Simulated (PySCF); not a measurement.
# One shape, several levels: CaCl (calcium monochloride)

Wanted: a comparison of 6 runs (UHF/STO-3G, U-wB97X/cc-pVTZ, UB3LYP/cc-pVTZ, UBLYP/cc-pVTZ, UPBE0/cc-pVTZ, USCS-MP2/cc-pVTZ) of CaCl (calcium monochloride). The job is set up through a Python script.

Program for the calculation: PySCF 2.14.0.

3 further runs of the same task are left out: 1 that didn't finish, 2 set aside as unsound or not needed. Runs told in other sessions of the task aren't counted.

## Step 1: Starting point

CaCl has 2 atoms, charge 0, and is taken as a doublet. SMILES: `[Cl][Ca]`. The Cl1–Ca2 distance was set to 3.547 Å, away from the relaxed value.

Bond lengths: Cl1–Ca2 3.547 Å.

## Step 2: A single-point energy at UHF/STO-3G (run 1)

input.py

```python
from pyscf import gto

molecule = gto.M(
    atom=[
    ('Cl', (0.000000, 0.000000, -1.182220)),
    ('Ca', (0.000000, 0.000000, 2.364380)),
],
    basis='sto-3g',
    verbose=4,
    spin=1,
    max_memory=1860,
)

mf = molecule.UHF()
mf.conv_tol = 1e-10
mf.kernel()
if not mf.converged:
    mf = mf.newton().run(mf.mo_coeff, mf.mo_occ)

energy = mf.e_tot
print('E(%s) = %.9f' % ('HF', energy))
```

On the command line:

```
$ OMP_NUM_THREADS=1 python input.py
```

Log:

```text
PySCF version 2.14.0

[INPUT] num. atoms = 2
[INPUT] num. electrons = 37
[INPUT] charge = 0
[INPUT] spin (= nelec alpha-beta = 2S) = 1
[INPUT] symmetry False subgroup None
[INPUT] Mole.unit = angstrom
[INPUT] Symbol           X                Y                Z      unit          X                Y                Z       unit  Magmom
[INPUT]  1 Cl     0.000000000000   0.000000000000  -1.182220000000 AA    0.000000000000   0.000000000000  -2.234072018983 Bohr   0.0
[INPUT]  2 Ca     0.000000000000   0.000000000000   2.364380000000 AA    0.000000000000   0.000000000000   4.468030654399 Bohr   0.0

nuclear repulsion = 50.7303478578921
number of shells = 12
number of NR pGTOs = 66
number of NR cGTOs = 22
basis = sto-3g
ecp = {}

[... 73 lines left out ...]
converged SCF energy = -1124.55375913696  <S^2> = 0.86676996  2S+1 = 2.1135467
E(HF) = -1124.553759137
```

It took 0.54 s on 1 thread of Intel Xeon 6975P-C (Granite Rapids), shared host; peak memory 0.12 GiB.

## Step 3: The energy at U-wB97X/cc-pVTZ (run 2)

start.xyz

```xyz
2

Cl     0.000000     0.000000    -1.182220
Ca     0.000000     0.000000     2.364380
```

run.py

```python
from pyscf import gto, dft

system = gto.M(
    atom='start.xyz',
    verbose=3,
    basis='cc-pvtz',
    spin=1,
    max_memory=1860,
)

mf = dft.UKS(system)
mf.xc = 'wb97x'
mf.conv_tol = 1e-10
mf.grids.level = 5
mf.kernel()
if not mf.converged:
    mf = mf.newton().run(mf.mo_coeff, mf.mo_occ)

energy = mf.e_tot
print(f'total energy: {energy:.8f} hartree')
```

On the command line:

```
$ OMP_NUM_THREADS=1 python run.py
```

Log:

```text
WARN: HOMO -0.204092753163835 >= LUMO -0.204092753163834

converged SCF energy = -1137.80911017144  <S^2> = 0.75175016  2S+1 = 2.0017494
total energy: -1137.80911017 hartree
```

Wall time 18 s (1 thread of Intel Xeon 6975P-C (Granite Rapids), shared host); peak memory 0.37 GiB.

## Step 4: A single-point energy at UB3LYP/cc-pVTZ (run 3)

run.py

```python
from pyscf import gto, dft

molecule = gto.M(
    atom=[
    ('Cl', (0.000000, 0.000000, -1.182220)),
    ('Ca', (0.000000, 0.000000, 2.364380)),
],
    spin=1,
    max_memory=1860,
    verbose=3,
    basis='cc-pvtz',
)

mf = dft.UKS(molecule, xc='b3lyp')
mf.conv_tol = 1e-10
mf.grids.level = 5
mf.kernel()
if not mf.converged:
    mf = mf.newton().run(mf.mo_coeff, mf.mo_occ)

e_tot = mf.e_tot
print('E(%s) = %.9f' % ('B3LYP', e_tot))
```

On the command line:

```
$ OMP_NUM_THREADS=1 python run.py
```

Log:

```text
WARN: HOMO -0.150209354447285 >= LUMO -0.150209354447287

WARN: HOMO -0.137602007957557 >= LUMO -0.136684440528448

converged SCF energy = -1137.85332729673  <S^2> = 0.75121495  2S+1 = 2.0012146
E(B3LYP) = -1137.853327297
```

It took 8.7 s on 1 thread of Intel Xeon 6975P-C (Granite Rapids), shared host; peak memory 0.37 GiB.

Runs 4 to 5 aren't shown in full; the table further down has their settings and results.

## Step 5: The energy at USCS-MP2/cc-pVTZ (run 6)

run.py

```python
from pyscf import gto, mp

mol = gto.M(
    atom='''
Cl     0.000000     0.000000    -2.234072
Ca     0.000000     0.000000     4.468031
''',
    basis='cc-pvtz',
    verbose=3,
    charge=0,
    spin=1,
    unit='bohr',
    max_memory=1860,
)

mf = mol.UHF()
mf.conv_tol = 1e-10
mf.kernel()
if not mf.converged:
    mf = mf.newton().run(mf.mo_coeff, mf.mo_occ)

pt = mp.MP2(mf, frozen=10).run()
e_final = mf.e_tot + 1.2 * pt.e_corr_os + pt.e_corr_ss / 3
print('E(%s) = %.9f' % ('SCS-MP2', e_final))
```

On the command line:

```
$ OMP_NUM_THREADS=1 python run.py
```

Log:

```text
converged SCF energy = -1136.31953865931  <S^2> = 0.75064495  2S+1 = 2.0006448
E(UMP2) = -1136.67710917846  E_corr = -0.357570519145244
E(SCS-UMP2) = -1136.66342350792  E_corr = -0.343884848606182
E(SCS-MP2) = -1136.663423508
```

Wall time 2 s (1 thread of Intel Xeon 6975P-C (Granite Rapids), shared host); peak memory 0.16 GiB.

## Step 6: The series

| run | level | integration grid | frozen core orbitals | energy (Eh) | dipole moment (D) of the reference | HOMO energy (eV) | LUMO energy (eV) | wall time |
| --- | --- | --- | --- | --- | --- | --- | --- | --- |
| 1 | UHF/STO-3G | – | – | -1124.553759 | 6.06 | -5.03 | 1.59 | 0.54 s |
| 2 | U-wB97X/cc-pVTZ | 5 | – | -1137.809110 | 10.23 | -7.14 | -0.54 | 18 s |
| 3 | UB3LYP/cc-pVTZ | 5 | – | -1137.853327 | 10.02 | -5.37 | -3.69 | 8.7 s |
| 4 | UBLYP/cc-pVTZ | 5 | – | -1137.824830 | 9.34 | -4.58 | -3.93 | 8.1 s |
| 5 | UPBE0/cc-pVTZ | 5 | – | -1137.486767 | 10.03 | -5.53 | -3.34 | 8.4 s |
| 6 | USCS-MP2/cc-pVTZ | – | 10 | -1136.663424 | 10.52 | -7.20 | -0.98 | 2 s |

## Step 7: Results

```
                                                         quantity           value
                                              run 6: total energy  -1136.66342 Eh
                      run 6: dipole moment (Hartree–Fock density)         10.52 D
run 6: HOMO energy (Hartree–Fock orbitals) (highest over α and β)        -7.20 eV
 run 6: LUMO energy (Hartree–Fock orbitals) (lowest over α and β)        -0.98 eV
              run 6: correlation energy (10 core orbitals frozen)      -343.9 mEh
                         run 6: ⟨S²⟩ of the reference determinant           0.751
```

Over runs 1, 2, 3, 4, 5 the dipole moment (its size) runs from 6.06 D (UHF/STO-3G) to 10.23 D (U-wB97X/cc-pVTZ). The two ends differ in method and basis. Totals of different functionals can't be ranked against each other. In run 1 the basis is minimal, so the values are rough. Spin contamination of the reference: run 1 ⟨S²⟩ = 0.87. All runs together took 46 s, the longest 18 s.
